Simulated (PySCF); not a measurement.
# ReCl5O (-2): ligand-field states

Wanted: ligand-field states for ReCl5O (-2).

Computed with PySCF 2.14.0 and routines of our own; the level stands in each step. Atoms count from 0.

### Step 1. The system as given

7 atoms, charge -2, states of the metal's open shell are computed; geometry from: model start, shaken.

### Step 2. Relaxing the molecule at PBE0-D3(BJ)/def2-SVP

Job settings and geometry (Å):

```
{"job": {"xc": "PBE0", "basis": "def2-SVP", "d3": "d3bj", "grid": 1, "maxiter": 45, "solvent": "water", "kind": "geom"}, "charge": -2, "metal": "Re", "open_shell": "d2"}
Re     0.000020     0.004480    -0.004110
O     -0.013360    -0.006820     1.725130
Cl     0.000900     0.020100    -2.297380
Cl     2.280690     0.007350     0.005350
Cl    -2.288420    -0.013960    -0.000440
Cl     0.010430     2.269840    -0.006860
Cl    -0.028520    -2.309340    -0.027630
```

The run is started by

```sh
$ OMP_NUM_THREADS=1 python lf_run.py task.json out
```

This one command runs all jobs of the session in turn.

The log of the run:

```text
step   0  E = -2453.42574368  max force = 0.099272
step   1  E = -2453.45534215  max force = 0.037030
step   2  E = -2453.45228061  max force = 0.012263
step   3  E = -2453.45775569  max force = 0.005761
step   4  E = -2453.45901548  max force = 0.008389
step   5  E = -2453.45888365  max force = 0.002552
step   6  E = -2453.45923583  max force = 0.001762
step   7  E = -2453.45934143  max force = 0.001449
step   8  E = -2453.45939404  max force = 0.001166
step   9  E = -2453.45947274  max force = 0.003067
step  10  E = -2453.45948665  max force = 0.003074
step  11  E = -2453.45951087  max force = 0.003166
step  12  E = -2453.45954912  max force = 0.003053
step  13  E = -2453.45962398  max force = 0.001415
step  14  E = -2453.45965825  max force = 0.000752
step  15  E = -2453.45965961  max force = 0.000649
step  16  E = -2453.45965959  max force = 0.000189
optimisation converged
```

It took 13 min on 1 thread of Intel Xeon at 2.50GHz, shared host; peak memory 0.95 GiB.

The steps of the relaxation: (the energy doesn't fall at every step)

```
step  energy from step 0 (eV)  largest force component (eV/Å)
   0                   0.0000                          5.1048
   1                  -0.8054                          1.9042
   2                  -0.7221                          0.6306
   3                  -0.8711                          0.2962
   4                  -0.9054                          0.4314
   5                  -0.9018                          0.1312
   6                  -0.9114                          0.0906
   7                  -0.9142                          0.0745
   8                  -0.9157                          0.0600
   9                  -0.9178                          0.1577
  10                  -0.9182                          0.1581
  11                  -0.9189                          0.1628
  12                  -0.9199                          0.1570
  13                  -0.9219                          0.0728
  14                  -0.9229                          0.0387
  15                  -0.9229                          0.0334
  16                  -0.9229                          0.0097
```

Close pairs (by a distance rule), those that changed most:

```
   bond  before (Å)  after (Å)  change (Å)
Re0–Cl2       2.293      2.502      +0.208
Re0–Cl5       2.265      2.414      +0.148
Re0–Cl3       2.281      2.414      +0.133
Re0–Cl4       2.289      2.411      +0.123
Re0–Cl6       2.314      2.413      +0.099
 Re0–O1       1.729      1.668      -0.061
```

Where it ended (Å):

```xyz
7

Re   -0.0138   -0.0182    0.1370
O    -0.0764   -0.1186    1.8008
Cl    0.0862    0.1334   -2.3582
Cl    2.3912   -0.1915    0.0302
Cl   -2.4017    0.1797   -0.1318
Cl    0.1704    2.3884    0.1084
Cl   -0.1941   -2.4016   -0.1923
```

```
                         at the end point                value
  point group (found at 0.08 Å tolerance)                  C4v
rotational constants (GHz, main isotopes)  0.774, 0.773, 0.624
```

### Step 3. Ligand-field states: state-averaged CASSCF in water

Job settings and geometry (Å):

```
{"job": {"kind": "lf", "basis": {"metal": "x2c-TZVPall", "ligand": "x2c-SVPall"}, "nevpt": true, "solvent": "water"}, "charge": -2, "metal": "Re", "open_shell": "d2"}
Re     0.000000     0.000000     0.000000
O     -0.000000    -0.000000     1.667955
Cl     0.000000     0.000000    -2.501810
Cl     2.405846     0.000000    -0.183855
Cl    -2.405846     0.000000    -0.183855
Cl     0.000000     2.405846    -0.183855
Cl     0.000000    -2.405846    -0.183855
```

Method: state-averaged CASSCF of the metal d shell, SC-NEVPT2 on the averaged canonical orbitals, state-interaction spin-orbit coupling.

The log of the run:

```text
basis functions 185, electrons 170, active (2e, 5o)
stage 1: DIIS on the effective Fock matrix, level shift 0.30
cycle   1  E = -19064.8550601240  dE = -1.906e+04  max|g| = 2.446e+00
cycle   2  E = -19064.0563207293  dE =  7.987e-01  max|g| = 1.904e+00
cycle   3  E = -19067.6909369251  dE = -3.635e+00  max|g| = 1.089e+00
cycle   4  E = -19068.2926907669  dE = -6.018e-01  max|g| = 5.056e-01
cycle   5  E = -19068.5655370763  dE = -2.728e-01  max|g| = 2.243e-01
cycle   6  E = -19068.6073736749  dE = -4.184e-02  max|g| = 7.295e-02
cycle   7  E = -19068.6126261269  dE = -5.252e-03  max|g| = 4.572e-02
cycle   8  E = -19068.6145838322  dE = -1.958e-03  max|g| = 3.172e-02
cycle   9  E = -19068.6161136051  dE = -1.530e-03  max|g| = 2.874e-02
cycle  10  E = -19068.6181305720  dE = -2.017e-03  max|g| = 3.748e-02
cycle  11  E = -19068.6225120714  dE = -4.381e-03  max|g| = 5.003e-02
...
cycle  38  E = -19069.3165863448  dE = -6.416e-02  max|g| = 1.306e-01
cycle  39  E = -19069.3251313763  dE = -8.545e-03  max|g| = 8.331e-02
cycle  40  E = -19069.3319754995  dE = -6.844e-03  max|g| = 2.805e-02
cycle  41  E = -19069.3324929799  dE = -5.175e-04  max|g| = 1.367e-02
cycle  42  E = -19069.3327498509  dE = -2.569e-04  max|g| = 1.553e-03
cycle  43  E = -19069.3327576726  dE = -7.822e-06  max|g| = 5.812e-04
cycle  44  E = -19069.3327590878  dE = -1.415e-06  max|g| = 1.352e-04
cycle  45  E = -19069.3327591507  dE = -6.286e-08  max|g| = 7.529e-05
cycle  46  E = -19069.3327591677  dE = -1.704e-08  max|g| = 3.269e-05
cycle  47  E = -19069.3327591696  dE = -1.899e-09  max|g| = 1.309e-05
cycle  48  E = -19069.3327591702  dE = -6.112e-10  max|g| = 8.263e-06
converged average energy = -19069.3327591702

 mult deg   label        CASSCF/cm-1   NEVPT2/cm-1
   1   1   1A1                 0.0           0.0
   3   2   3E                539.2       12463.7
   1   2   1E               8008.9       18785.8
   3   1   3A2             16342.9       25038.3
   1   1   1A2             23183.6       26099.0
   3   1   3A2             22066.8       29723.6
   1   1   1B2             26873.9       38439.4
   1   1   1B1             26914.4       38544.9
   3   1   3B2             31723.1       39682.8
   3   2   3E              26886.3       40893.6
   1   1   1A1             33834.9       43012.8
   1   2   1E              33430.0       45934.0
   1   1   1B2             41915.6       47447.2
   1   1   1A1             51998.8       56366.2
   3   2   3E              52053.5       62183.5
   1   2   1E              55952.8       65551.8
   3   1   3B1             58220.7       67833.4
   1   1   1B1             69106.7       75649.5
   1   1   1A1             90017.7       94708.4

spin-orbit levels / cm-1
      0.00  x1  1A1 0.94 3E 0.03
  11111.17  x1  3E 0.97
  11242.80  x1  3E 0.98
  12473.02  x2  3E 0.91 1E 0.05
  14600.92  x1  3E 0.97
  14650.02  x1  3E 0.90 1A1 0.04 3A2 0.04
  19263.82  x2  1E 0.89 3E 0.06
  25935.57  x1  3A2 0.89 3E 0.05
  25990.36  x2  3A2 0.96
  27160.72  x1  1A2 0.96
  30183.28  x1  3A2 0.95
  30802.10  x2  3A2 0.95
  37987.28  x1  1B2 0.67 3E 0.30
  38609.96  x1  1B1 0.72 3E 0.24
  40621.61  x1  3B2 0.86 3E 0.07 1B1 0.05
  40717.37  x2  3B2 0.95
  41774.40  x1  3E 0.68 1B1 0.20 3B2 0.11
  42002.69  x2  3E 0.88 1E 0.07
  42042.95  x1  3E 0.67 1B2 0.31
  42603.63  x1  3E 0.67 1A1 0.28
  43526.96  x1  3E 0.97
  44975.26  x1  1A1 0.66 3E 0.26 3A2 0.04
  47575.63  x2  1E 0.90 3E 0.07
  48107.14  x1  1B2 0.96
  58468.06  x1  1A1 0.95 3E 0.03
  61908.86  x1  3E 1.00
  62003.18  x1  3E 0.95
  62838.94  x2  3E 0.88 1E 0.11
  64820.76  x1  3E 0.95
  64886.11  x1  3E 0.90 3B1 0.06
```

Wall time 2 min (1 thread of Intel Xeon at 2.50GHz, shared host); peak memory 0.9 GiB.

Warnings kept with the result: an active orbital is not mainly the metal shell.

An active orbital is only 54 % metal, under the run's own bar for a metal shell, so levels, ζ, ground spin and magnetism of this run may not be those of the metal's shell and are not read here.

### Step 4. Ligand-field states: state-averaged CASSCF (basis x2c-TZVPall) in water

Job settings and geometry (Å):

```
{"job": {"kind": "lf", "basis": "x2c-TZVPall", "nevpt": true, "solvent": "water"}, "charge": -2, "metal": "Re", "open_shell": "d2"}
Re     0.000000     0.000000     0.000000
O     -0.000000    -0.000000     1.667955
Cl     0.000000     0.000000    -2.501810
Cl     2.405846     0.000000    -0.183855
Cl    -2.405846     0.000000    -0.183855
Cl     0.000000     2.405846    -0.183855
Cl     0.000000    -2.405846    -0.183855
```

Method: state-averaged CASSCF of the metal d shell, SC-NEVPT2 on the averaged canonical orbitals, state-interaction spin-orbit coupling.

The log of the run:

```text
basis functions 297, electrons 170, active (2e, 5o)
stage 1: DIIS on the effective Fock matrix, level shift 0.30
cycle   1  E = -19065.4070408533  dE = -1.907e+04  max|g| = 2.308e+00
cycle   2  E = -19064.2768442685  dE =  1.130e+00  max|g| = 1.998e+00
cycle   3  E = -19068.2565338825  dE = -3.980e+00  max|g| = 1.094e+00
cycle   4  E = -19070.1880171550  dE = -1.931e+00  max|g| = 3.154e-01
cycle   5  E = -19070.2816662382  dE = -9.365e-02  max|g| = 3.974e-02
cycle   6  E = -19070.2858421398  dE = -4.176e-03  max|g| = 4.583e-02
cycle   7  E = -19070.2887858118  dE = -2.944e-03  max|g| = 1.354e-02
cycle   8  E = -19070.2892587544  dE = -4.729e-04  max|g| = 6.306e-03
cycle   9  E = -19070.2893640341  dE = -1.053e-04  max|g| = 3.786e-03
cycle  10  E = -19070.2893969549  dE = -3.292e-05  max|g| = 1.975e-03
cycle  11  E = -19070.2894064721  dE = -9.517e-06  max|g| = 1.023e-03
cycle  12  E = -19070.2894091216  dE = -2.650e-06  max|g| = 5.126e-04
cycle  13  E = -19070.2894098055  dE = -6.839e-07  max|g| = 3.124e-04
cycle  14  E = -19070.2894099951  dE = -1.896e-07  max|g| = 2.319e-04
cycle  15  E = -19070.2894100546  dE = -5.945e-08  max|g| = 1.349e-04
cycle  16  E = -19070.2894100734  dE = -1.888e-08  max|g| = 8.687e-05
cycle  17  E = -19070.2894100798  dE = -6.352e-09  max|g| = 5.231e-05
cycle  18  E = -19070.2894100818  dE = -2.001e-09  max|g| = 3.672e-05
cycle  19  E = -19070.2894100826  dE = -7.858e-10  max|g| = 2.493e-05
cycle  20  E = -19070.2894100829  dE = -3.201e-10  max|g| = 1.448e-05
cycle  21  E = -19070.2894100830  dE = -1.055e-10  max|g| = 9.982e-06
converged average energy = -19070.2894100830

 mult deg   label        CASSCF/cm-1   NEVPT2/cm-1
   1   1   1A1                 0.0           0.0
   3   2   3E                737.9       12568.0
   1   2   1E               8161.4       18751.7
   3   1   3A2             16322.1       23784.4
   1   1   1A2             22789.2       25012.8
   3   1   3A2             22092.2       29760.7
   3   1   3B2             31134.4       38044.7
   1   1   1B2             27180.9       38061.5
   1   1   1B1             27273.3       38175.8
   3   2   3E              26814.5       39914.8
   1   1   1A1             34077.4       42438.1
   1   2   1E              33276.3       44781.7
   1   1   1B2             41193.8       45471.2
   1   1   1A1             51324.3       54116.3
   3   2   3E              51572.1       60032.1
   1   2   1E              55391.1       63248.3
   3   1   3B1             57488.6       65167.2
   1   1   1B1             68212.4       72356.3
   1   1   1A1             88665.8       90307.0

spin-orbit levels / cm-1
      0.00  x1  1A1 0.94 3E 0.03
  11216.60  x1  3E 0.97
  11352.78  x1  3E 0.98
  12552.38  x2  3E 0.90 1E 0.06
  14692.83  x1  3E 0.97
  14705.12  x1  3E 0.89 3A2 0.04 1A1 0.04
  19237.83  x2  1E 0.89 3E 0.06
  24795.92  x2  3A2 0.96
  24828.70  x1  3A2 0.88 3E 0.06
  26115.36  x1  1A2 0.96
  30147.35  x1  3A2 0.95
  30822.44  x2  3A2 0.95
  37427.39  x1  1B2 0.60 3E 0.37
  38061.04  x1  1B1 0.61 3E 0.33 3B2 0.05
  39093.38  x1  3B2 0.89 1B1 0.07
  39114.58  x2  3B2 0.96
  40905.65  x1  3E 0.65 1B1 0.30 3B2 0.03
  41021.62  x2  3E 0.88 1E 0.07
  41262.10  x1  3E 0.61 1B2 0.38
  41751.32  x1  3E 0.74 1A1 0.20
  42571.45  x1  3E 0.97
  44255.62  x1  1A1 0.73 3E 0.19 3A2 0.03
  46149.50  x1  1B2 0.96
  46462.57  x2  1E 0.89 3E 0.08
  56301.00  x1  1A1 0.94 3E 0.04
  59779.74  x1  3E 1.00
  59884.77  x1  3E 0.94
  60692.83  x2  3E 0.87 1E 0.11
  62685.13  x1  3E 0.95
  62742.79  x1  3E 0.89 3B1 0.07
```

Run time: 2.7 min. Hardware: 1 thread of Intel Xeon at 2.50GHz, shared host; peak memory 1.3 GiB.

Warnings kept with the result: an active orbital is not mainly the metal shell.

An active orbital is only 51 % metal, under the run's own bar for a metal shell, so levels, ζ, ground spin and magnetism of this run may not be those of the metal's shell and are not read here.

### Step 5. Ligand-field states: state-averaged CASSCF (avg hs) in water

The job, as its differences from that of step 4:

```diff
@@ -1,2 +1,2 @@
-{"job": {"kind": "lf", "basis": "x2c-TZVPall", "nevpt": true, "solvent": "water"}, "charge": -2, "metal": "Re", "open_shell": "d2"}
+{"job": {"kind": "lf", "basis": {"metal": "x2c-TZVPall", "ligand": "x2c-SVPall"}, "nevpt": true, "solvent": "water", "avg": "hs"}, "charge": -2, "metal": "Re", "open_shell": "d2"}
 Re     0.000000     0.000000     0.000000
```

Level: state-averaged CASSCF of the metal d shell, SC-NEVPT2 on the averaged canonical orbitals, state-interaction spin-orbit coupling.

The log of the run:

```text
basis functions 185, electrons 170, active (2e, 5o)
stage 1: DIIS on the effective Fock matrix, level shift 0.30
cycle   1  E = -19064.8645409435  dE = -1.906e+04  max|g| = 2.446e+00
cycle   2  E = -19063.9129796478  dE =  9.516e-01  max|g| = 1.952e+00
cycle   3  E = -19067.6558998520  dE = -3.743e+00  max|g| = 1.142e+00
cycle   4  E = -19068.2814160361  dE = -6.255e-01  max|g| = 5.459e-01
cycle   5  E = -19068.5779423314  dE = -2.965e-01  max|g| = 2.362e-01
cycle   6  E = -19068.6231375896  dE = -4.520e-02  max|g| = 6.820e-02
cycle   7  E = -19068.6283643095  dE = -5.227e-03  max|g| = 4.369e-02
cycle   8  E = -19068.6304395858  dE = -2.075e-03  max|g| = 2.969e-02
cycle   9  E = -19068.6320790975  dE = -1.640e-03  max|g| = 2.941e-02
cycle  10  E = -19068.6344155118  dE = -2.336e-03  max|g| = 3.832e-02
cycle  11  E = -19068.6399425540  dE = -5.527e-03  max|g| = 7.904e-02
...
cycle  39  E = -19069.3389911474  dE = -8.153e-03  max|g| = 7.890e-02
cycle  40  E = -19069.3449933176  dE = -6.002e-03  max|g| = 2.438e-02
cycle  41  E = -19069.3452174892  dE = -2.242e-04  max|g| = 1.931e-02
cycle  42  E = -19069.3457297545  dE = -5.123e-04  max|g| = 3.239e-03
cycle  43  E = -19069.3457434946  dE = -1.374e-05  max|g| = 9.629e-04
cycle  44  E = -19069.3457451895  dE = -1.695e-06  max|g| = 3.281e-04
cycle  45  E = -19069.3457454034  dE = -2.140e-07  max|g| = 1.930e-04
cycle  46  E = -19069.3457454464  dE = -4.294e-08  max|g| = 5.617e-05
cycle  47  E = -19069.3457454529  dE = -6.548e-09  max|g| = 3.434e-05
cycle  48  E = -19069.3457454555  dE = -2.583e-09  max|g| = 1.458e-05
cycle  49  E = -19069.3457454559  dE = -3.783e-10  max|g| = 8.894e-06
converged average energy = -19069.3457454559

 mult deg   label        CASSCF/cm-1   NEVPT2/cm-1
   1   1   1A1                 0.0           0.0
   3   2   3E                379.5       12519.6
   1   2   1E               7935.0       18866.4
   3   1   3A2             16226.7       25019.9
   1   1   1A2             23128.8       26124.7
   3   1   3A2             22009.3       29784.0
   1   1   1B2             26862.4       38494.3
   1   1   1B1             26901.0       38602.1
   3   1   3B2             31581.0       39717.3
   3   2   3E              26783.1       40928.1
   1   1   1A1             33865.5       43064.1
   1   2   1E              33380.6       45980.0
   1   1   1B2             41904.1       47525.0
   1   1   1A1             51991.2       56391.3
   3   2   3E              52016.3       62224.1
   1   2   1E              55941.4       65607.4
   3   1   3B1             58166.6       67849.4
   1   1   1B1             69123.3       75695.4
   1   1   1A1             90074.9       94762.1

spin-orbit levels / cm-1
      0.00  x1  1A1 0.94 3E 0.03
  11158.14  x1  3E 0.97
  11291.97  x1  3E 0.98
  12528.93  x2  3E 0.91 1E 0.05
  14675.76  x1  3E 0.97
  14719.91  x1  3E 0.90 1A1 0.04 3A2 0.04
  19347.70  x2  1E 0.89 3E 0.06
  25939.61  x1  3A2 0.89 3E 0.05
  25988.42  x2  3A2 0.96
  27200.40  x1  1A2 0.96
  30246.67  x1  3A2 0.95
  30878.58  x2  3A2 0.95 1E 0.03
  38040.71  x1  1B2 0.66 3E 0.31
  38671.63  x1  1B1 0.72 3E 0.25
  40668.31  x1  3B2 0.86 3E 0.06 1B1 0.05
  40764.54  x2  3B2 0.95
  41831.81  x1  3E 0.67 1B1 0.21 3B2 0.11
  42055.47  x2  3E 0.87 1E 0.07
  42103.20  x1  3E 0.67 1B2 0.31
  42667.77  x1  3E 0.67 1A1 0.27
  43588.73  x1  3E 0.97
  45039.46  x1  1A1 0.66 3E 0.26 3A2 0.04
  47643.89  x2  1E 0.90 3E 0.07
  48189.50  x1  1B2 0.96
  58522.81  x1  1A1 0.95 3E 0.03
  61956.41  x1  3E 1.00
  62051.50  x1  3E 0.95
  62892.45  x2  3E 0.88 1E 0.11
  64887.80  x1  3E 0.95
  64956.02  x1  3E 0.90 3B1 0.06
```

Wall time 1.8 min (1 thread of Intel Xeon at 2.50GHz, shared host); peak memory 0.9 GiB.

Warnings kept with the result: an active orbital is not mainly the metal shell.

An active orbital is only 55 % metal, under the run's own bar for a metal shell, so levels, ζ, ground spin and magnetism of this run may not be those of the metal's shell and are not read here.

### Step 6. Summary of results

```
                            quantity                 value
                         point group                   C4v
rotational constants (main isotopes)  0.77, 0.77, 0.62 GHz
```

In words: The optimisation took 16 steps and gained 0.923 eV; among the close pairs (by a distance rule), Re0–Cl2 changed most, from 2.293 to 2.502 Å. Steps 3, 4, 5 are set aside: its active space failed the test for the metal's shell.
